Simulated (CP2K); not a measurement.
# CH3F2Si (SMILES C[Si](F)F): AM1

Aim: the energy change on altering one bond length of CH3F2Si at AM1, from 2 runs. 

Program for the calculation: CP2K 2026.2.

1 further run of the same task is left out (set aside as unsound or not needed).

## (1) The molecule

CH3F2Si has 7 atoms, charge 0, and is taken as a doublet. As SMILES, `C[Si](F)F`. The coordinates come from a PBE0-D4/def2-TZVP relaxation.

Bond lengths: C1–Si2 1.860 Å, Si2–F3 1.598 Å, Si2–F4 1.598 Å, C1–H5 1.091 Å, C1–H6 1.091 Å, C1–H7 1.094 Å. Angles: C1–Si2–F3 108.7°, C1–Si2–F4 108.7°, F3–Si2–F4 106.1°, Si2–C1–H5 110.5°, Si2–C1–H6 110.5°, Si2–C1–H7 108.7°, H5–C1–H6 109.0°, H5–C1–H7 109.0°, H6–C1–H7 109.0°.

## (2) A single-point energy at AM1

Contents of molecule.xyz:

```xyz
7

C     -0.274200     0.729000    -0.218000
Si     0.785100    -0.790400    -0.045500
F      1.077400    -1.037600     1.505800
F     -0.050900    -2.056800    -0.546000
H     -0.539200     0.893800    -1.263500
H      0.252700     1.607700     0.157300
H     -1.189800     0.586300     0.364200
```

Contents of molecule.inp:

```
&GLOBAL
  PROJECT molecule
  RUN_TYPE ENERGY
  PRINT_LEVEL MEDIUM
&END GLOBAL

&FORCE_EVAL
  METHOD Quickstep
  &DFT
    CHARGE 0
    MULTIPLICITY 2
    UKS T
    &QS
      METHOD AM1
      EPS_DEFAULT 1.0E-10
      &SE
        &COULOMB
          CUTOFF [angstrom] 50
          RC_RANGE [angstrom] 0
        &END COULOMB
        &EXCHANGE
          CUTOFF [angstrom] 50
          RC_RANGE [angstrom] 0
        &END EXCHANGE
      &END SE
    &END QS
    &POISSON
      PERIODIC NONE
      POISSON_SOLVER ANALYTIC
    &END POISSON
    &SCF
      SCF_GUESS ATOMIC
      EPS_SCF 1.0E-06
      MAX_SCF 100
      &DIAGONALIZATION
        ALGORITHM STANDARD
      &END DIAGONALIZATION
      &MIXING
        METHOD DIRECT_P_MIXING
        ALPHA 0.4
      &END MIXING
    &END SCF
    &PRINT
      &MOMENTS
        PERIODIC F
        REFERENCE COM
        MAX_MOMENT 1
      &END MOMENTS
      &MO ON
        ENERGIES T
        OCCUPATION_NUMBERS T
        NDIGITS 6
        &EACH
          QS_SCF 0
        &END EACH
        ADD_LAST NUMERIC
      &END MO
      &HIRSHFELD OFF
      &END HIRSHFELD
    &END PRINT
  &END DFT
  &SUBSYS
    &CELL
      ABC [angstrom] 12.3 13.7 12.8
      PERIODIC NONE
    &END CELL
    &TOPOLOGY
      COORD_FILE_NAME molecule.xyz
      COORD_FILE_FORMAT XYZ
      &CENTER_COORDINATES
      &END CENTER_COORDINATES
    &END TOPOLOGY
  &END SUBSYS
&END FORCE_EVAL
```

On the command line:

```console
$ OMP_NUM_THREADS=1 cp2k.psmp molecule.inp > molecule.out
```

Log, cut to the lines that bear on the results:

```text
CP2K| version string:                                       CP2K version 2026.2
[...]
 GLOBAL| Method name                                                        CP2K
[...]
 GLOBAL| Run type                                                         ENERGY
[...]
                             - Atoms:                                          7
[...]
                             - Spherical basis functions:                     19
[...]
 Number of electrons:                                                         13
[...]
     1 P_Mix/Diag. 0.40E+00    0.0     0.40857574       -40.6085112075 -4.06E+01
[...]
    17 DIIS/Diag.  0.19E-06    0.0     0.00000090       -45.0933433919 -4.54E-12
  *** SCF run converged in    17 steps ***
  Core-core repulsion energy [eV]:                           1440.14912620860332
  Core Hamiltonian energy [eV]:                             -2068.96151328946462
  Two-electron integral energy [eV]:                        -1196.47977866533597
  Electronic energy [eV]:                                   -2667.20140262213226
  Total energy [eV]:                                        -1227.05227641352917
  Atomic reference energy [eV]:                              1219.11507394102750
  Heat of formation [kcal/mol]:                              -183.03625177052160
[...]
 SE_DIPOLE| Moment [Debye]         -1.06454870      -1.38082372       1.27090273
 SE_DIPOLE| Derivative [a.u.]       0.00000000       0.00000000       0.00000000
 ENERGY| Total FORCE_EVAL ( QS ) energy [hartree]            -45.093343391937928
[...]
```

Run time: 1.7 s. Hardware: 1 thread of Intel Xeon at 2.50GHz (Skylake/Cascade Lake), shared host; peak memory 0.25 GiB.

## (3) The distorted shape, same level

Contents of molecule.xyz:

```xyz
7

C     -0.433116     0.956941    -0.243878
Si     0.785100    -0.790400    -0.045500
F      1.077400    -1.037600     1.505800
F     -0.050900    -2.056800    -0.546000
H     -0.698116     1.121741    -1.289378
H      0.093784     1.835641     0.131422
H     -1.348716     0.814241     0.338322
```

Contents of run.inp:

```
&GLOBAL
    PROJECT run
    RUN_TYPE ENERGY
    PRINT_LEVEL MEDIUM
&END

&FORCE_EVAL
    METHOD QS
    &DFT
        MULTIPLICITY 2
        LSD T
        # Quickstep
        &QS
            METHOD AM1
            EPS_DEFAULT 1.0E-10
            &SE
                &COULOMB
                    CUTOFF [angstrom] 50
                    RC_RANGE [angstrom] 0
                &END
                &EXCHANGE
                    CUTOFF [angstrom] 50
                    RC_RANGE [angstrom] 0
                &END
            &END
        &END
        &POISSON
            PERIODIC NONE
            POISSON_SOLVER ANALYTIC
        &END
        &SCF
            SCF_GUESS ATOMIC
            EPS_SCF 1.0E-06
            MAX_SCF 100
            &DIAGONALIZATION
                ALGORITHM STANDARD
            &END
            &MIXING
                METHOD DIRECT_P_MIXING
                ALPHA 0.4
            &END
        &END
        &PRINT
            &MOMENTS
                PERIODIC F
                REFERENCE COM
                MAX_MOMENT 1
            &END
            &MO ON
                ENERGIES T
                OCCUPATION_NUMBERS T
                NDIGITS 6
                &EACH
                    QS_SCF 0
                &END
                ADD_LAST NUMERIC
            &END
            &HIRSHFELD OFF
            &END
        &END
    &END
    &SUBSYS
        # box in angstrom
        &CELL
            ABC 12.4 13.9 12.8
            PERIODIC NONE
        &END
        &TOPOLOGY
            COORD_FILE_NAME molecule.xyz
            COORD_FILE_FORMAT XYZ
            &CENTER_COORDINATES
            &END
        &END
    &END
&END
```

On the command line:

```console
$ OMP_NUM_THREADS=1 cp2k.psmp run.inp > run.out
```

Log, cut to the lines that bear on the results:

```text
CP2K| version string:                                       CP2K version 2026.2
[...]
 GLOBAL| Method name                                                        CP2K
[...]
 GLOBAL| Run type                                                         ENERGY
[...]
                             - Atoms:                                          7
[...]
                             - Spherical basis functions:                     19
[...]
 Number of electrons:                                                         13
[...]
     1 P_Mix/Diag. 0.40E+00    0.0     0.41163277       -40.6663130428 -4.07E+01
[...]
    19 DIIS/Diag.  0.28E-06    0.0     0.00000020       -45.0763091184 -3.47E-12
  *** SCF run converged in    19 steps ***
  Core-core repulsion energy [eV]:                           1393.97828237879753
  Core Hamiltonian energy [eV]:                             -2064.22599251593601
  Two-electron integral energy [eV]:                        -1112.68208023850343
  Electronic energy [eV]:                                   -2620.56703263518784
  Total energy [eV]:                                        -1226.58875025638986
  Atomic reference energy [eV]:                              1219.11507394102750
  Heat of formation [kcal/mol]:                              -172.34708380557186
[...]
 SE_DIPOLE| Moment [Debye]         -1.22013559      -1.02146106       1.17793878
 SE_DIPOLE| Derivative [a.u.]       0.00000000       0.00000000       0.00000000
 ENERGY| Total FORCE_EVAL ( QS ) energy [hartree]            -45.076309118356590
[...]
```

It took 1.7 s on 1 thread of Intel Xeon at 2.50GHz (Skylake/Cascade Lake), shared host; peak memory 0.25 GiB.

## (4) What came out

Level: AM1.

| quantity | value |
| --- | --- |
| first shape: total energy | -45.09334 Eh |
| first shape: dipole moment | 2.16 D |
| first shape: HOMO energy (highest over α and β) | -8.71 eV |
| first shape: heat of formation | -183.0 kcal/mol |
| distorted shape: total energy | -45.07631 Eh |
| distorted shape: dipole moment | 1.98 D |
| distorted shape: HOMO energy (highest over α and β) | -8.88 eV |
| distorted shape: heat of formation | -172.3 kcal/mol |
| energy change with the C1–Si2 bond stretched from 1.860 to 2.139 Å | 0.464 eV |

With the C1–Si2 bond stretched from 1.860 to 2.139 Å the energy rises by 0.46 eV (44.7 kJ/mol). The first shape isn't relaxed at this level, so the change isn't measured from a minimum.
